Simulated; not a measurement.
# Al3Ag: what a guessed cell relaxes into, part 3 of 3

Where does this trial cell of Al3Ag go when cell and atoms are let free?

DFT PBE, scalar-relativistic, plane waves, PAW. The steps go on from the part before.

### 4 Relaxation on the finer mesh

The end of the coarse run is made exact in the group found at a tolerance of 0.06 Å and reduced to its primitive cell.

Contents of input.yaml:

```yaml
crystal:
  lattice:
    - [0.0, 5.63289532, 5.63289532]
    - [5.63289532, 0.0, 5.63289532]
    - [5.63289532, 5.63289532, 0.0]
  atoms:
    - { symbol: Al, position: [0.25, 0.25, 0.25] }
    - { symbol: Al, position: [0.0, 0.0, 0.0] }
    - { symbol: Al, position: [0.125, 0.125, 0.125] }
    - { symbol: Al, position: [0.125, 0.125, 0.625] }
    - { symbol: Al, position: [0.125, 0.625, 0.125] }
    - { symbol: Al, position: [0.625, 0.125, 0.125] }
    - { symbol: Ag, position: [0.5, 0.5, 0.5] }
    - { symbol: Ag, position: [0.75, 0.75, 0.75] }
basis:
  ecutwfc: 420
kpoints:
  mp_grid: { grid: [6, 6, 6] }
hamiltonian:
  xc: pbe
scf:
  occupations: { method: gaussian, width: 0.1 }
output:
  forces: true
  stress: true
  eigenvalues: true
  write_density: true
  write_potential: true
  elf: true
  volumetric_format: npy
relax:
  adjacent_minimum: "off"
  f_tol: 0.01
  max_steps: 80
  cell: { stress_tol: 0.05 }
```

Run with:

```bash
$ dft run input.yaml --threads 1 --pin off --max-ram 2048MiB --backend cpu --events-out ev --progress --plain --runs-dir out
```

Standard output:

```text
Warning: RAYON_NUM_THREADS=1 ignored (pool sized by the plan → 1); use --threads N
Engine: dft, x86_64-unknown-linux-gnu
Pseudopotentials: kind: paw
Pseudopotential: Al, paw, valence charge 3, recommended cutoff 420 eV (normal), Al.paw
Pseudopotential: Ag, paw, valence charge 19, recommended cutoff 420 eV (normal), Ag.paw
Functional definition: PBE
  parameter kappa = 0.804
  parameter beta = 0.06672455060314922
  exchange = pbe_x(kappa = kappa, mu = beta*pi^2/3)
  correlation = pbe_c(beta = beta)
Crystal: 8 atoms, lattice volume = 357.458 Å³
Basis set: ecut = 420 eV, 6879 PW (Γ), exchange–correlation on 108×108×108 points (8 copies of the dense FFT grid, shifted against one another)
Bands: 36, of which v1, the nominal top of the filled ones, is band 28 counted from 1 (27 counted from 0)
Symmetry: 48 space group operations
Space group: Fd-3m (ITA 227), of the structure as read, at distance tolerance 7.1e-5 Å
k-points: 16 of 216
Non-local potential: Al, projectors of the file, l = 0: 2, l = 1: 2, l = 2: 1
Non-local potential: Ag, projectors of the file, l = 0: 3, l = 1: 2, l = 2: 2, l = 3: 1
PAW form: soft (Blöchl's): semilocal exchange-correlation on the pseudo side does not see the compensation charge
PAW one-centre angular grid: Al, 110 points (default); XC on 64 Gauss nodes
PAW one-centre angular grid: Ag, 590 points (default); XC on 64 Gauss nodes
Initial density: superposition of atomic densities (neutral atoms: chi_scale 0, normalization atom), corrected by the library's trained network
Initial wavefunctions: pseudopotential atomic-orbital guess
Functional: x = pbe(κ = 0.804, μ = 0.2195149727645171), c = pbe(β = 0.06672455060314922)
SCF iter   1: F=—  HF=-18395.505282 eV  |F-HF|=—  |Δ(HF+E_count)|=         —  Δρ=4.10e-3  dr2=2.73e-1  ethr=1.77e-3  ⟨swp⟩=7.1  Hψ=2693  notcnv=0
preconditioner: auto → Kerker (q_TF=auto, 2.003 Å⁻¹)  [metal: Δε(μ)=0.075 eV  Ē_g=4.603 eV  σ=0.100 eV  W_gap=0.40  n_scr=58 (ndim 8)  ℏωp=12.4 eV  f_vac=0.000  D(μ)=2.64/eV (n_scr^D=14)]
SCF iter   2: F=—  HF=-18395.468952 eV  |F-HF|=—  |Δ(HF+E_count)|=   3.63e-2  Δρ=2.34e-3  dr2=8.58e-2  ethr=4.88e-4  ⟨swp⟩=1.0  Hψ=704  notcnv=0
SCF iter   3: F=—  HF=-18395.455275 eV  |F-HF|=—  |Δ(HF+E_count)|=   1.37e-2  Δρ=1.06e-3  dr2=8.45e-3  ethr=1.53e-4  ⟨swp⟩=1.7  Hψ=562  notcnv=0
SCF iter   4: F=—  HF=-18395.455074 eV  |F-HF|=—  |Δ(HF+E_count)|=   2.00e-4  Δρ=4.02e-4  dr2=1.44e-3  ethr=1.51e-5  ⟨swp⟩=2.0  Hψ=789  notcnv=0
SCF iter   5: F=—  HF=-18395.455804 eV  |F-HF|=—  |Δ(HF+E_count)|=   7.30e-4  Δρ=1.58e-4  dr2=1.69e-4  ethr=2.57e-6  ⟨swp⟩=2.0  Hψ=837  notcnv=0
SCF iter   6: F=—  HF=-18395.455966 eV  |F-HF|=—  |Δ(HF+E_count)|=   1.61e-4  Δρ=4.21e-5  dr2=7.38e-6  ethr=3.01e-7  ⟨swp⟩=2.0  Hψ=869  notcnv=0
SCF iter   7: F=—  HF=-18395.455933 eV  |F-HF|=—  |Δ(HF+E_count)|=   3.20e-5  Δρ=1.53e-5  dr2=1.51e-6  ethr=1.32e-8  ⟨swp⟩=2.0  Hψ=878  notcnv=0  defer=5
SCF iter   8: F=-18395.455935 eV  HF=-18395.455935 eV  |F-HF|=3.59e-8  |Δ(HF+E_count)|=   1.19e-6  Δρ=3.02e-6  dr2=7.33e-8  ethr=1.79e-10  ⟨swp⟩=14.4  Hψ=4550  notcnv=0
SCF 1 converged in 8 iterations: F = -18395.455935 eV  dr2 = 7.33e-8
relax step   1: F+E_penalty+E_count = -18395.45593472 eV  Δ(F+E_penalty+E_count) = +0.000e0 eV  max|allowed force component| = 1.171e-17 eV/Å  Δτ_max = 0.0000 Å  P = +0.243 GPa  Ω = 357.458 Å³  (8 SCF iters, dr2 threshold 1.00e-7 eV, accepted)
Crystal: 8 atoms, lattice volume = 359.537 Å³
Basis set: ecut = 420 eV, 6975 PW (Γ), exchange–correlation on 108×108×108 points (8 copies of the dense FFT grid, shifted against one another)
Initial density: handed on by an earlier stage of this run
Initial wavefunctions: those handed on with the density
iter 1 solved again at ethr=2.50e-6 eV; its pass at ethr=3.10e-3 eV (dr2=1.40e-3 eV) is discarded
SCF iter   1: F=—  HF=-18395.458573 eV  |F-HF|=—  |Δ(HF+E_count)|=         —  Δρ=2.69e-4  dr2=1.53e-3  ethr=2.50e-6  ⟨swp⟩=2.1  Hψ=2762  notcnv=0
preconditioner: auto → Kerker (q_TF=auto, 2.001 Å⁻¹)  [metal: Δε(μ)=0.021 eV  Ē_g=4.476 eV  σ=0.100 eV  W_gap=0.12  n_scr=58 (ndim 8)  ℏωp=12.4 eV  f_vac=0.000  D(μ)=3.91/eV (n_scr^D=14)]
SCF iter   2: F=—  HF=-18395.458336 eV  |F-HF|=—  |Δ(HF+E_count)|=   2.37e-4  Δρ=1.43e-4  dr2=4.30e-4  ethr=2.50e-6  ⟨swp⟩=1.4  Hψ=582  notcnv=0
SCF iter   3: F=—  HF=-18395.458249 eV  |F-HF|=—  |Δ(HF+E_count)|=   8.79e-5  Δρ=7.29e-5  dr2=3.86e-5  ethr=7.67e-7  ⟨swp⟩=2.7  Hψ=895  notcnv=0
SCF iter   4: F=—  HF=-18395.458187 eV  |F-HF|=—  |Δ(HF+E_count)|=   6.14e-5  Δρ=2.42e-5  dr2=5.40e-6  ethr=6.90e-8  ⟨swp⟩=2.2  Hψ=871  notcnv=0
SCF iter   5: F=—  HF=-18395.458188 eV  |F-HF|=—  |Δ(HF+E_count)|=   7.60e-7  Δρ=8.08e-6  dr2=4.13e-7  ethr=9.63e-9  ⟨swp⟩=2.0  Hψ=895  notcnv=0
SCF iter   6: F=-18395.458188 eV  HF=-18395.458188 eV  |F-HF|=3.35e-8  |Δ(HF+E_count)|=   5.41e-7  Δρ=2.11e-6  dr2=3.37e-8  ethr=2.63e-10  ⟨swp⟩=11.2  Hψ=4014  notcnv=0
SCF 2 converged in 6 iterations: F = -18395.458188 eV  dr2 = 3.37e-8
relax step   2: F+E_penalty+E_count = -18395.45818844 eV  Δ(F+E_penalty+E_count) = -2.254e-3 eV  max|allowed force component| = 7.289e-17 eV/Å  Δτ_max = 0.0000 Å  P = +0.149 GPa  Ω = 359.537 Å³  energy of the carried Pulay correction = -2.857e-4 eV  (6 SCF iters, dr2 threshold 1.47e-7 eV, accepted)
Crystal: 8 atoms, lattice volume = 362.915 Å³
Basis set: ecut = 420 eV, 7119 PW (Γ), exchange–correlation on 108×108×108 points (8 copies of the dense FFT grid, shifted against one another)
iter 1 solved again at ethr=6.57e-6 eV; its pass at ethr=3.10e-3 eV (dr2=3.68e-3 eV) is discarded
SCF iter   1: F=—  HF=-18395.460254 eV  |F-HF|=—  |Δ(HF+E_count)|=         —  Δρ=4.33e-4  dr2=4.02e-3  ethr=6.57e-6  ⟨swp⟩=2.2  Hψ=2763  notcnv=0
preconditioner: auto → Kerker (q_TF=auto, 1.998 Å⁻¹)  [metal: Δε(μ)=0.020 eV  Ē_g=4.465 eV  σ=0.100 eV  W_gap=0.11  n_scr=58 (ndim 8)  ℏωp=12.3 eV  f_vac=0.000  D(μ)=3.85/eV (n_scr^D=14)]
SCF iter   2: F=—  HF=-18395.459616 eV  |F-HF|=—  |Δ(HF+E_count)|=   6.38e-4  Δρ=2.30e-4  dr2=1.12e-3  ethr=6.57e-6  ⟨swp⟩=1.4  Hψ=582  notcnv=0
SCF iter   3: F=—  HF=-18395.459373 eV  |F-HF|=—  |Δ(HF+E_count)|=   2.43e-4  Δρ=1.16e-4  dr2=1.00e-4  ethr=2.01e-6  ⟨swp⟩=2.6  Hψ=895  notcnv=0
SCF iter   4: F=—  HF=-18395.459341 eV  |F-HF|=—  |Δ(HF+E_count)|=   3.17e-5  Δρ=3.88e-5  dr2=1.40e-5  ethr=1.79e-7  ⟨swp⟩=2.2  Hψ=871  notcnv=0
SCF iter   5: F=—  HF=-18395.459318 eV  |F-HF|=—  |Δ(HF+E_count)|=   2.32e-5  Δρ=1.30e-5  dr2=1.10e-6  ethr=2.51e-8  ⟨swp⟩=2.0  Hψ=893  notcnv=0
SCF iter   6: F=—  HF=-18395.459319 eV  |F-HF|=—  |Δ(HF+E_count)|=   1.44e-6  Δρ=3.37e-6  dr2=8.43e-8  ethr=1.96e-9  ⟨swp⟩=2.0  Hψ=903  notcnv=0
SCF iter   7: F=-18395.459319 eV  HF=-18395.459319 eV  |F-HF|=4.69e-9  |Δ(HF+E_count)|=   1.32e-7  Δρ=1.22e-6  dr2=8.37e-9  ethr=9.94e-11  ⟨swp⟩=10.9  Hψ=3779  notcnv=0
SCF 3 converged in 7 iterations: F = -18395.459319 eV  dr2 = 8.37e-9
relax step   3: F+E_penalty+E_count = -18395.45931913 eV  Δ(F+E_penalty+E_count) = -1.131e-3 eV  max|allowed force component| = 4.053e-17 eV/Å  Δτ_max = 0.0000 Å  P = +0.003 GPa  Ω = 362.915 Å³  energy of the carried Pulay correction = -7.463e-4 eV  (7 SCF iters, dr2 threshold 5.57e-8 eV, accepted)
Initial wavefunctions: pseudopotential atomic-orbital guess (no wavefunctions were taken with the density)
iter 1 solved again at ethr=4.35e-7 eV; its pass at ethr=3.10e-3 eV (dr2=2.44e-4 eV) is discarded
SCF iter   1: F=—  HF=-18395.460123 eV  |F-HF|=—  |Δ(HF+E_count)|=         —  Δρ=1.64e-5  dr2=1.87e-7  ethr=4.35e-7  ⟨swp⟩=3.2  Hψ=4216  notcnv=0
eigensolver tolerance schedule: the retry pair's looser diagonalisation over-reported the residual by 1305.64 of it (diagonalisation noise at 0.22 of the residual, at the tolerance the schedule requests for it); recorded, not acted on — ethr = c·dr2/N_el stays at c = 1.0e-1
preconditioner: auto → Kerker (q_TF=auto, 1.998 Å⁻¹)  [metal: Δε(μ)=0.017 eV  Ē_g=4.452 eV  σ=0.100 eV  W_gap=0.09  n_scr=58 (ndim 8)  ℏωp=12.3 eV  f_vac=0.000  D(μ)=3.96/eV (n_scr^D=14)]
SCF iter   2: F=—  HF=-18395.460088 eV  |F-HF|=—  |Δ(HF+E_count)|=   3.58e-5  Δρ=7.59e-6  dr2=4.32e-8  ethr=3.33e-10  ⟨swp⟩=2.5  Hψ=1065  notcnv=0
SCF iter   3: F=—  HF=-18395.460088 eV  |F-HF|=—  |Δ(HF+E_count)|=   4.41e-7  Δρ=3.23e-6  dr2=7.44e-9  ethr=7.72e-11  ⟨swp⟩=2.0  Hψ=887  notcnv=0
SCF iter   4: F=—  HF=-18395.460088 eV  |F-HF|=—  |Δ(HF+E_count)|=   9.14e-8  Δρ=2.21e-7  dr2=3.14e-10  ethr=1.33e-11  ⟨swp⟩=2.0  Hψ=900  notcnv=0
SCF iter   5: F=-18395.460088 eV  HF=-18395.460088 eV  |F-HF|=4.00e-11  |Δ(HF+E_count)|=  5.13e-10  Δρ=7.29e-8  dr2=3.45e-11  ethr=1.00e-12  ⟨swp⟩=9.2  Hψ=2982  notcnv=0
SCF 4 converged in 5 iterations: F = -18395.460088 eV  dr2 = 3.45e-11
relax step   4: F+E_penalty+E_count = -18395.46008810 eV  Δ(F+E_penalty+E_count) = -7.690e-4 eV  max|allowed force component| = 4.872e-17 eV/Å  Δτ_max = 0.0000 Å  P = +0.005 GPa  Ω = 362.915 Å³  stress off target by 4.74e-3 GPa  SCF on the basis re-selected at this cell (its energy is not comparable with the rows above)  (5 SCF iters)
basis re-selected at this cell: Δ(F+E_penalty+E_count) = -7.690e-4 eV, ΔP = +0.002 GPa vs the last step (what re-selecting the basis moved, of the pressure what is left beyond the Pulay correction that the steps carried, after the strain that the cell walked since its last selection, with what the two solves' SCF thresholds leave and, on support functions, any second-order correction that the steps lacked; it is no measure of the basis error at this ecutwfc). This SCF's stress stands 4.74e-3 GPa from its target on what of the cell is left free (relax.cell.stress_tol is 5.00e-2 GPa) and its largest allowed force component is 4.87e-17 eV/Å (relax.f_tol is 1.00e-2 eV/Å): within both
SCF converged after 5 iterations
Free energy (F): -18395.460088 eV
Harris-Foulkes:  -18395.460088 eV  (|F-HF|=4.00e-11)
Internal energy: -18395.440270 eV  (E = F + TS)
E sigma→0 (E₀):  -18395.450179 eV
Entropy (-TS):   -0.019818 eV (-2.477 meV/atom)
Fermi energy:    1.495157 eV
--- Per-component energies (eV) ---
  E_band       = -1058.432971
  E_kinetic    = 1171.198184
  E_local      = -9407.344519  (includes V_loc(G=0)·N_el)
  E_nonlocal   = 233.791008
  E_hartree    = 4208.097099
  E_xc         = -588.194333
  E_vxc        = -615.704960  (∫ρ·V_xc dr)
  E_paw        = -10615.132074  (= ΣΔE_a)
  E_vpaw       = -856.567146  (= ΣTr[D̂ρ^β])
  E_aug_tail   = 0.000616  (compensation charges beyond the density's cutoff)
  E_ewald      = -3397.856250
  E_smearing   = -0.019818  (= −TS)
  E_closure    = -0.000000  (closes the sum)
  Σ components = -18395.460088   (vs F -18395.460088, Δ=0.00e0)
--- Forces (eV/Å), atoms counted from 1 ---
  atom   1  Al    -0.00000000     0.00000000     0.00000000
  atom   2  Al     0.00000000    -0.00000000    -0.00000000
  atom   3  Al     0.00000000    -0.00000000     0.00000000
  atom   4  Al     0.00000000    -0.00000000     0.00000000
  atom   5  Al    -0.00000000     0.00000000    -0.00000000
  atom   6  Al    -0.00000000    -0.00000000    -0.00000000
  atom   7  Ag     0.00000000    -0.00000000    -0.00000000
  atom   8  Ag     0.00000000    -0.00000000     0.00000000
  max |Σ_I F_I| component: 1.68e-17 eV/Å
--- Stress (GPa, compression-positive) ---
        0.004743       0.000000       0.000000
        0.000000       0.004743       0.000000
        0.000000       0.000000       0.004743
  P = ⅓ Tr σ = 0.0047 GPa (0.047 kbar)
--- Band table (eV; the first three rows and the last of 16) ---
  k-point 0: bands = ["-89.1695", "-89.1695", "-52.6842", "-52.6842", "-52.6842", "-52.6842", "-52.6842", "-52.6842", "-6.1495", "-4.2984", "-3.1790", "-3.1790", "-3.1790", "-1.6158", "-1.6158", "-1.5870", "-1.5870", "-1.5870", "-1.5827", "-1.5827", "-1.5827", "-1.5626", "-1.5626", "-0.4645", "-0.4645", "-0.4645", "0.4719", "1.6490", "1.6490", "2.0638", "3.0474", "3.0474", "3.0474", "3.6576", "3.6576", "3.6576"]
  k-point 1: bands = ["-89.1695", "-89.1695", "-52.6842", "-52.6842", "-52.6842", "-52.6842", "-52.6842", "-52.6842", "-6.0977", "-4.5392", "-3.1923", "-3.1923", "-2.9110", "-1.6084", "-1.6084", "-1.6040", "-1.5983", "-1.5983", "-1.5733", "-1.5733", "-1.5611", "-1.5611", "-1.5603", "-0.5821", "-0.4048", "-0.4048", "0.7172", "1.6176", "1.6176", "1.8851", "2.3901", "2.9233", "2.9233", "3.7755", "3.7755", "3.9523"]
  k-point 2: bands = ["-89.1695", "-89.1695", "-52.6842", "-52.6842", "-52.6842", "-52.6842", "-52.6842", "-52.6842", "-5.9642", "-4.9198", "-3.2178", "-3.2178", "-2.4995", "-1.6079", "-1.6079", "-1.5986", "-1.5927", "-1.5927", "-1.5706", "-1.5706", "-1.5563", "-1.5563", "-1.5559", "-0.6398", "-0.2816", "-0.2816", "0.8388", "1.4950", "1.6507", "1.6507", "2.1839", "2.4825", "2.4825", "3.6923", "3.6923", "3.9647"]
  k-point 15: bands = ["-89.1695", "-89.1695", "-52.6842", "-52.6842", "-52.6842", "-52.6842", "-52.6842", "-52.6842", "-5.5377", "-5.5377", "-3.2876", "-3.2876", "-1.6214", "-1.6214", "-1.5944", "-1.5944", "-1.5888", "-1.5888", "-1.5787", "-1.5787", "-1.5616", "-1.5616", "-1.4254", "-1.4254", "0.0469", "0.0469", "0.7083", "0.7083", "1.8990", "1.8990", "2.5389", "2.5389", "2.8183", "2.8183", "3.4751", "3.4751"]
--- Relaxed structure (3 steps of the walk, 3 accepted, 1 SCFs on fresh bases) ---
  F+E_penalty+E_count = -18395.46008810 eV   max|allowed force component| = 4.872e-17 eV/Å   (the final SCF, on the basis selected at the relaxed cell)
  cell:  # Å, volume = 362.9151 Å³
    - [3.6463756110409064e-34, 5.661415339746676, 5.661415339746676]
    - [5.661415339746676, -1.1146126321959194e-35, 5.661415339746676]
    - [5.661415339746676, 5.661415339746676, -8.27997955345533e-35]
  atoms:
    - { symbol: Al, position: [0.25, 0.25, 0.25] }
    - { symbol: Al, position: [2.2880098653094728e-35, -8.910800916519017e-35, -6.831196668273486e-35] }
    - { symbol: Al, position: [0.125, 0.125, 0.125] }
    - { symbol: Al, position: [0.125, 0.125, 0.6250000000000001] }
    - { symbol: Al, position: [0.125, 0.6250000000000001, 0.12499999999999994] }
    - { symbol: Al, position: [0.6250000000000001, 0.125, 0.12499999999999994] }
    - { symbol: Ag, position: [0.5, 0.5, 0.5] }
    - { symbol: Ag, position: [0.7500000000000001, 0.7500000000000001, 0.7500000000000001] }
```

It took 26 s on 1 thread of Intel Xeon 6975P-C (Granite Rapids), shared host; peak memory 0.65 GiB.

Step by step:

| step | E - E(step 1) (eV/cell) | largest force component (eV/Å) | pressure (GPa) | volume (Å³) |
| --- | --- | --- | --- | --- |
| 1 | 0.0000 | 0.0000 | 0.24 | 357.46 |
| 2 | -0.0023 | 0.0000 | 0.15 | 359.54 |
| 3 | -0.0034 | 0.0000 | 0.00 | 362.92 |
| 4 | -0.0042 | 0.0000 | 0.00 | 362.92 |

Step 1 is the start. Step 4 repeats the geometry before it on a plane-wave basis chosen anew for that cell, so its energy need not be comparable with the rows above.

Lengths and angles in the start's conventional setting:

|  | before | after | change |
| --- | --- | --- | --- |
| a (Å) | 11.266 | 11.323 | +0.5 % |
| b (Å) | 11.266 | 11.323 | +0.5 % |
| c (Å) | 11.266 | 11.323 | +0.5 % |
| volume (Å³/atom) | 44.68 | 45.36 | +1.5 % |
| shortest distance (Å) | 2.439 | 2.451 | +0.5 % |
| space group (0.01 Å) | Fd-3m | Fd-3m | same |

Forces and stress were held to the start's 48 operations: a distortion of lower symmetry was not tested.

The maps below are laid out on this run's own conventional cell (a, b, c = 11.323, 11.323, 11.323 Å).

Density in a lattice plane of the grid's cell (edges 11.32 and 11.32 Å, at 0.000 of the third edge), which holds Al and Ag.

Ten even steps from '0' (0.01 e/Å³) to '9' (20.11 e/Å³):
```
000000000001310000000000
000000000000000000000000
000000000000000000000000
000000000000000000000000
000000000000000000000000
000000000000000000000000
000000000000000000000000
000000000000000000000000
310000000000000000000001
940000000000000000000004
310000000000000000000001
000000000000000000000000
000000000000000000000000
000000000000000000000000
000000000000000000000000
000000000000000000000000
000000000000000000000000
000000000000000000000000
000000000001310000000000
000000000004940000000000
```
Columns run along the first of these edges and rows up along the second, over one cell in 24 and 20 even steps from the bottom left corner. Atoms in the plane (fractional): Al at (0.00, 0.00), Al at (0.50, 0.50), Ag at (0.00, 0.50), Ag at (0.50, 0.00).

ELF in the same plane.

Ten even steps from '0' (0.04) to '9' (0.88):
```
048852000125652100025884
789862000111211100026898
567641000001110000014676
223210000000000000001232
000000000000000000000000
000000001232223210000000
110000014676567641000001
211100026898789862000111
652100025884048852000125
973110014660206641001137
652100025884048852000125
211100026898789862000111
110000014676567641000001
000000001232223210000000
000000000000000000000000
223210000000000000001232
567641000001110000014676
789862000111211100026898
048852000125652100025884
206641001137973110014660
```
Columns run along the first of these edges and rows up along the second, over one cell in 24 and 20 even steps from the bottom left corner. Atoms in the plane (fractional): Al at (0.00, 0.00), Al at (0.50, 0.50), Ag at (0.00, 0.50), Ag at (0.50, 0.00).

Both are smooth fields of the valence electrons: close to the nuclei they are not physical.

Outside the cores ELF peaks at 0.97 on the Al–Al line, 0.9 Å from Al.

### 5 Results

The summary covers parts 1 to 3. Changes of volume or cell count from the first structure of part 1.

```
                              quantity                                                                         value
symmetry at the end (tolerance 0.05 Å)                                                   space group Fd-3m (No. 227)
                     conventional cell  a = 11.323 Å, b = 11.323 Å, c = 11.323 Å, α = 90.00°, β = 90.00°, γ = 90.00°
                                volume                                                                 45.36 Å³/atom
              energy over the elements                                                                 +1.33 eV/atom
                       gap on the mesh                                                                  none (metal)
```

What this shows: The space group Fd-3m (No. 227) is kept, and the volume per atom grows by 155.8 % from the first guess. With a positive formation energy it can't be a ground state. No finished test with a distortion of lower symmetry is shown, so the end may be a saddle point.
